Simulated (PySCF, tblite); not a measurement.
**C4H6GeOS: geometry, infrared bands and NMR shifts**

Wanted: the infrared bands and NMR shifts of C4H6GeOS (`C=C1[S][GeH2][CH2]C1=O`), by calculation.

Computed with tblite 0.8.0 and PySCF 2.14.0, with density-fitted response routines of our own, on a single molecule in the gas phase. Atoms count from 0, in the outputs and in this text.

## 1. The starting structure

13 atoms, charge 0, multiplicity 1; geometry from: force field or distance geometry start.

Bonds of the start (Å): C0–C1 1.35, C1–S2 1.80, S2–Ge3 2.26, Ge3–C4 1.96, C4–C5 1.47, C5–O6 1.28, C5–C1 1.45, C0–H7 1.07, C0–H8 1.07, Ge3–H9 1.50, Ge3–H10 1.55, C4–H11 1.11, C4–H12 1.11.

## 2. Optimising the geometry with GFN2-xTB

What the job is given:

```
{"job": {"kind": "relax", "xc": "GFN2-xTB", "basis": "xTB"}, "charge": 0, "multiplicity": 1}
C      2.409600    -0.250300    -0.182600
C      1.078300    -0.311500     0.020300
S      0.171900    -1.796900    -0.436300
Ge    -1.826300    -0.790000    -0.150300
C     -0.980000     0.978000    -0.182200
C      0.213400     0.681200     0.624100
O      0.494100     1.236000     1.747900
H      2.908900    -1.082200    -0.632300
H      3.010800     0.600200     0.079300
H     -2.817500    -1.042900    -1.248400
H     -2.292900    -1.192400     1.267700
H     -1.652900     1.709500     0.301900
H     -0.721600     1.262000    -1.226800
```

Launch:

```sh
> OMP_NUM_THREADS=1 python probes_run.py task.json out
```

This one command runs all jobs of the session in turn.

Log:

```text
step      E/eV     max force
  0    -566.63177    5.105
  1    -566.76211    5.543
  2    -566.91820    1.085
  3    -566.94010    0.366
  4    -566.96384    0.706
  5    -566.97453    0.501
  6    -566.98603    0.295
  7    -566.99285    0.373
  8    -566.99886    0.307
  9    -567.00247    0.207
 10    -567.00639    0.269
 11    -567.01141    0.449
 12    -567.01821    0.485
 13    -567.02419    0.308
 14    -567.02802    0.151
 15    -567.03053    0.155
 16    -567.03291    0.230
 17    -567.03577    0.249
 18    -567.03846    0.176
 19    -567.04050    0.105
 20    -567.04231    0.112
 21    -567.04463    0.187
 22    -567.04794    0.201
 23    -567.05168    0.174
 24    -567.05513    0.160
 25    -567.05854    0.165
 26    -567.06218    0.192
 27    -567.06582    0.379
 28    -567.06898    0.189
 29    -567.07211    0.169
 30    -567.07463    0.217
 31    -567.07621    0.137
 32    -567.07913    0.145
 33    -567.08164    0.148
 34    -567.08395    0.131
 35    -567.08620    0.335
 36    -567.08891    0.162
 37    -567.09223    0.117
 38    -567.09414    0.091
 39    -567.09464    0.088
 40    -567.09528    0.058
 41    -567.09565    0.057
 42    -567.09610    0.083
 43    -567.09643    0.074
 44    -567.09667    0.050
 45    -567.09681    0.026
 46    -567.09692    0.030
 47    -567.09705    0.032
 48    -567.09719    0.033
 49    -567.09733    0.029
 50    -567.09745    0.028
 51    -567.09756    0.024
 52    -567.09766    0.024
 53    -567.09773    0.030
 54    -567.09778    0.025
 55    -567.09783    0.023
 56    -567.09788    0.022
 57    -567.09793    0.023
 58    -567.09798    0.017
 59    -567.09801    0.016
 60    -567.09804    0.011
 61    -567.09806    0.012
 62    -567.09808    0.014
 63    -567.09811    0.014
 64    -567.09813    0.013
 65    -567.09815    0.012
 66    -567.09817    0.011
 67    -567.09819    0.012
 68    -567.09820    0.012
 69    -567.09822    0.016
 70    -567.09825    0.020
 71    -567.09830    0.024
 72    -567.09838    0.023
 73    -567.09849    0.027
 74    -567.09858    0.023
 75    -567.09865    0.024
 76    -567.09870    0.019
 77    -567.09874    0.014
 78    -567.09878    0.012
 79    -567.09880    0.018
 80    -567.09882    0.023
 81    -567.09884    0.021
 82    -567.09886    0.013
 83    -567.09887    0.006
```

The steps of the relaxation: (not every step is listed)

```csv
step,energy from step 0 (eV),largest force (eV/Å)
0,0.0000,5.1053
1,-0.1303,5.5431
2,-0.2864,1.0852
3,-0.3083,0.3665
4,-0.3321,0.7063
5,-0.3428,0.5013
6,-0.3543,0.2953
7,-0.3611,0.3727
8,-0.3671,0.3071
15,-0.3988,0.1546
22,-0.4162,0.2011
29,-0.4403,0.1686
36,-0.4571,0.1618
43,-0.4647,0.0742
50,-0.4657,0.0278
57,-0.4662,0.0234
64,-0.4664,0.0128
71,-0.4665,0.0238
78,-0.4670,0.0119
79,-0.4670,0.0181
80,-0.4671,0.0226
81,-0.4671,0.0210
82,-0.4671,0.0132
83,-0.4671,0.0057
```

Distances of close pairs at the start and the end, largest changes first:

```
   bond  before (Å)  after (Å)  change (Å)
  C5–O6       1.284      1.206      -0.078
 S2–Ge3       2.256      2.212      -0.044
  C1–C5       1.448      1.490      +0.042
  C4–C5       1.471      1.508      +0.037
Ge3–H10       1.546      1.511      -0.035
  C1–S2       1.799      1.773      -0.026
 C4–H12       1.113      1.094      -0.019
 C4–H11       1.106      1.088      -0.017
```

The next job starts from the end point, and lists it.

## 3. Harmonic vibrations with GFN2-xTB

What the job is given:

```
{"job": {"kind": "ir", "xc": "GFN2-xTB", "basis": "xTB"}, "charge": 0, "multiplicity": 1}
C      2.410251    -0.373865    -0.030961
C      1.078456    -0.351982    -0.062405
S      0.164269    -1.753390    -0.649977
Ge    -1.804549    -0.866594    -0.169303
C     -1.094019     0.969795    -0.019800
C      0.347045     0.858039     0.409030
O      0.896127     1.691343     1.086597
H      2.977783    -1.225920    -0.358768
H      2.946776     0.486472     0.332528
H     -2.786453    -1.077953    -1.292389
H     -2.408187    -1.411580     1.103867
H     -1.629296     1.638242     0.651785
H     -1.102592     1.417879    -1.017933
```

Log:

```text
mode    cm-1     km/mol
  1      51.2      6.08
  2      68.4      2.80
  3     248.4     10.87
  4     299.4     10.00
  5     307.0      1.00
  6     377.8      5.83
  7     415.1     36.80
  8     443.0     12.25
  9     465.4     16.92
 10     512.4      5.86
 11     555.5      1.05
 12     591.9    152.09
 13     644.9     21.07
 14     661.1     11.82
 15     712.7     54.55
 16     772.5     68.71
 17     824.4    189.20
 18     834.4     58.38
 19     886.3     32.61
 20    1023.1     20.05
 21    1065.9     59.16
 22    1128.4    110.48
 23    1184.6     74.30
 24    1360.0     15.85
 25    1395.5     13.13
 26    1609.9     85.81
 27    1734.6    250.92
 28    1904.9    211.63
 29    1970.1    424.89
 30    2929.2      7.03
 31    3002.9      5.60
 32    3105.8      0.43
 33    3150.8      6.73
```

Which atoms move in the most intense modes:

```csv
cm⁻¹,km/mol,atoms
592,152.1,"H10 45 %, H9 41 %"
824,189.2,"H9 41 %, H10 39 %"
1128,110.5,"H11 32 %, C4 28 %, H12 14 %, C1 11 %"
1185,74.3,"C5 31 %, C1 26 %, H11 22 %"
1610,85.8,"C1 49 %, C0 44 %"
1735,250.9,"C5 60 %, O6 38 %"
1905,211.6,"H10 74 %, H9 25 %"
1970,424.9,"H9 73 %, H10 25 %"
```

## 4. Shielding tensors: PBE0/pcSseg-1

The job, as its differences from that of step 3:

```diff
@@ -1,2 +1,2 @@
-{"job": {"kind": "ir", "xc": "GFN2-xTB", "basis": "xTB"}, "charge": 0, "multiplicity": 1}
+{"job": {"kind": "nmr", "xc": "PBE0", "basis": "pcSseg-1"}, "charge": 0, "multiplicity": 1}
 C      2.410251    -0.373865    -0.030961
```

Method: GIAO PBE0/pcSseg-1 NMR shielding, non-relativistic, gas phase.

Log:

```text
coarse grid: 54464 points
cycle   1  E = -2705.3461727959  dE =  4.626e-01  |g| = 1.173e+00  |ddm| = 3.670e+00
cycle   2  E = -2704.7952471620  dE =  5.509e-01  |g| = 2.009e+00  |ddm| = 3.006e+00
cycle   3  E = -2705.4893593135  dE = -6.941e-01  |g| = 4.359e-01  |ddm| = 2.596e+00
cycle   4  E = -2705.5225839672  dE = -3.322e-02  |g| = 9.976e-02  |ddm| = 4.176e-01
cycle   5  E = -2705.5239776730  dE = -1.394e-03  |g| = 2.125e-02  |ddm| = 1.046e-01
cycle   6  E = -2705.5240950666  dE = -1.174e-04  |g| = 7.572e-03  |ddm| = 3.819e-02
cycle   7  E = -2705.5241082318  dE = -1.317e-05  |g| = 2.417e-03  |ddm| = 9.442e-03
cycle   8  E = -2705.5241094563  dE = -1.224e-06  |g| = 7.408e-04  |ddm| = 3.182e-03
final grid: 113056 points
cycle   9  E = -2705.5241466959  dE =  3.220e-07  |g| = 1.446e-03  |ddm| = 2.693e-03
cycle  10  E = -2705.5241451691  dE =  1.527e-06  |g| = 3.002e-03  |ddm| = 3.941e-03
cycle  11  E = -2705.5241471764  dE = -2.007e-06  |g| = 1.646e-04  |ddm| = 2.631e-03
cycle  12  E = -2705.5241471822  dE = -5.858e-09  |g| = 3.414e-05  |ddm| = 1.614e-04
cycle  13  E = -2705.5241471825  dE = -2.510e-10  |g| = 5.178e-06  |ddm| = 3.836e-05
converged SCF energy = -2705.5241471825

GIAO shielding tensors (ppm)
atom      isotropic    diamagn.    paramagn.     s11        s22        s33       span
  0 C       57.958     249.291    -191.333    -55.086     62.338    166.623    221.709
  1 C       38.843     265.831    -226.988    -68.520     61.150    123.900    192.421
  2 S      603.667    1056.496    -452.829    385.261    540.954    884.787    499.526
  3 Ge    1429.734    2754.887   -1325.153   1333.750   1440.435   1515.016    181.266
  4 C      158.431     254.719     -96.287    137.020    149.823    188.451     51.430
  5 C      -13.616     246.049    -259.665   -100.676    -19.225     79.054    179.730
  6 O     -301.815     398.992    -700.807   -876.724   -386.564    357.842   1234.566
  7 H       25.721      29.582      -3.861     22.538     23.749     30.877      8.339
  8 H       25.048      30.499      -5.450     21.343     23.872     29.930      8.587
  9 H       26.740      27.924      -1.184     20.003     21.306     38.911     18.908
 10 H       26.662      27.917      -1.255     19.833     21.055     39.099     19.266
 11 H       29.520      30.068      -0.549     24.870     27.430     36.258     11.388
 12 H       29.296      29.813      -0.517     25.357     26.796     35.733     10.376
```

Wall time 50 s (1 thread of Arm Neoverse V1, shared host); peak memory 0.83 GiB.

The references, computed at this level on geometries of the same kind, shield at (ppm): 1H TMS 31.72, 13C TMS 186.9, 17O H2O 336.1, 33S CS2 504, 73Ge GeMe4 1331. Their shielding less the atom's gives the shift. The references are single molecules in the gas phase, so shifts against H2O, NH3, PH3, H3PO4 or CFCl3 are not on the usual liquid scales and can be off by tens of ppm. Atoms listed in one row are averaged.

| atoms | environment | σ (ppm) | δ (ppm) |
| --- | --- | --- | --- |
| C5 | ketone carbonyl carbon | -13.6 | 200.5 |
| C1 | α carbon of a C=C–C=O unit | 38.8 | 148.1 |
| C0 | β carbon of a C=C–C=O unit | 58.0 | 129.0 |
| C4 | sp3 CH2 bonded to Ge, α to a carbonyl | 158.4 | 28.5 |
| H8 | hydrogen on a β carbon of a C=C–C=O unit | 25.05 | 6.67 |
| H7 | hydrogen on a β carbon of a C=C–C=O unit | 25.72 | 6.00 |
| H9, H10 | hydrogen on a germanium bonded to C, S, in a 5-membered ring | 26.70 | 5.02 |
| H11, H12 | hydrogen on an sp3 CH2 bonded to Ge, α to a carbonyl | 29.41 | 2.31 |
| S2 | sulfur bonded to C, Ge, in a 5-membered ring | 604 | -100 |
| Ge3 | germanium bonded to C, S, 2 H, in a 5-membered ring | 1430 | -99 |
| O6 | ketone oxygen | -301.8 | 637.9 |

The run also stored atomic charges by several schemes (e):

```
atoms  Mulliken    IAO  Hirshfeld  ESP fit
   C0      0.01  -0.28      -0.09    -0.40
   C1     -0.50  -0.16      -0.04    -0.12
   S2     -0.06  -0.10      -0.08    -0.23
  Ge3      0.37   0.59       0.34     0.50
   C4     -0.45  -0.56      -0.16    -0.68
   C5      0.34   0.38       0.15     0.72
   O6     -0.34  -0.40      -0.22    -0.49
```

Mayer bond orders: C0–C1 1.90, C1–S2 1.03, S2–Ge3 0.97, Ge3–C4 0.94, C4–C5 0.99, C5–O6 2.02, C5–C1 0.88.

Ring of atoms C1, S2, Ge3, C4, C5: NICS(0) -1.8, NICS(1) -3.0, NICS(1)zz 0.2 ppm (means of both faces).

Orbitals, density, ELF and potential are computed afterwards from the orbital file.

Frontier orbitals at PBE0/pcSseg-1, with the share of their density that lies nearest to each atom:

```csv
orbital,energy (eV),lies on
HOMO,-6.75,S2 53 %; C0 22 %; C1 10 %
LUMO,-1.83,C5 26 %; C0 20 %; O6 20 %
```

ELF in a plane through or near 9 of the atoms.

Values, 10 rows by 14 columns:
```
0.00 0.00 0.00 0.00 0.00 0.00 0.00 0.00 0.00 0.00 0.00 0.00 0.00 0.00
0.00 0.00 0.00 0.00 0.00 0.19 0.50 0.37 0.03 0.00 0.00 0.00 0.00 0.00
0.00 0.00 0.02 0.66 0.01 0.53 0.91 0.70 0.36 0.07 0.12 0.08 0.00 0.00
0.00 0.00 0.77 1.00 0.72 0.18 0.37 0.30 0.74 0.20 0.66 0.63 0.07 0.00
0.00 0.00 0.09 0.72 0.26 0.35 0.54 0.24 0.18 0.43 0.23 0.44 0.06 0.00
0.00 0.01 0.71 0.99 0.67 0.50 0.95 0.36 0.84 0.64 0.27 0.04 0.01 0.00
0.00 0.00 0.36 0.87 0.04 0.50 0.50 0.86 0.34 0.81 0.13 0.00 0.00 0.00
0.00 0.00 0.00 0.00 0.34 0.75 0.74 0.05 0.93 0.99 0.33 0.00 0.00 0.00
0.00 0.00 0.00 0.00 0.04 0.35 0.53 0.03 0.16 0.37 0.01 0.00 0.00 0.00
0.00 0.00 0.00 0.00 0.00 0.00 0.00 0.00 0.00 0.00 0.00 0.00 0.00 0.00
```
The map spans 11.1 Å across and 9.0 Å up, centred on the molecule. Atoms in the plane (x, y in Å): C0 (-2.4, 0.5), C1 (-1.1, 0.4), S2 (-0.1, 1.9), Ge3 (1.8, 0.8), C4 (1.1, -1.0), C5 (-0.4, -0.9), H7 (-2.9, 1.4), H8 (-3.0, -0.4), H11 (1.5, -1.8).

On the surface of density 0.002 e/bohr³ the electrostatic potential runs from -1.53 V near O6 to 1.52 V near Ge3.

## 5. Results

| quantity | value |
| --- | --- |
| strongest single infrared mode (GFN2-xTB) | 1970 cm⁻¹, 425 km/mol |
| zero-point energy (GFN2-xTB) | 51.8 kcal/mol |
| 13C shifts against TMS (PBE0/pcSseg-1) | 200.5, 148.1, 129.0, 28.5 ppm |
| 1H shifts against TMS (PBE0/pcSseg-1, means over atoms taken as alike) | 6.67, 6.00, 5.02, 2.31 ppm |
| 33S shifts against CS2 (PBE0/pcSseg-1) | -100 ppm |
| 73Ge shifts against GeMe4 (PBE0/pcSseg-1) | -99 ppm |
| 17O shifts against H2O (PBE0/pcSseg-1) | 637.9 ppm |
| surface potential, least and greatest | -1.53 V and 1.52 V |

The optimisation took 83 steps and gained 0.467 eV; among the close pairs (by a distance rule), C5–O6 changed most, from 1.284 to 1.206 Å. No mode is imaginary among the 33: a minimum at this level. The strongest single mode, at 1970 cm⁻¹, moves mainly H9. GFN2-xTB is a fitted tight-binding method: band positions and strengths are rough. Its intensities can rank the bands wrongly. C5 (ketone carbonyl carbon) lies farthest downfield among carbon, at 200.5 ppm; low-lying n→π* states of the double bond to the heteroatom give a large paramagnetic term (-260 ppm). At PBE0/pcSseg-1: The largest span, 1235 ppm, is at O6, where the paramagnetic term is -701 ppm. By nearest atom (PBE0/pcSseg-1), the HOMO sits on S2 53 %; C0 22 % and the LUMO on C5 26 %; C0 20 %. Spin-orbit coupling is left out, which matters for shieldings and couplings at and beside the heavy atoms.
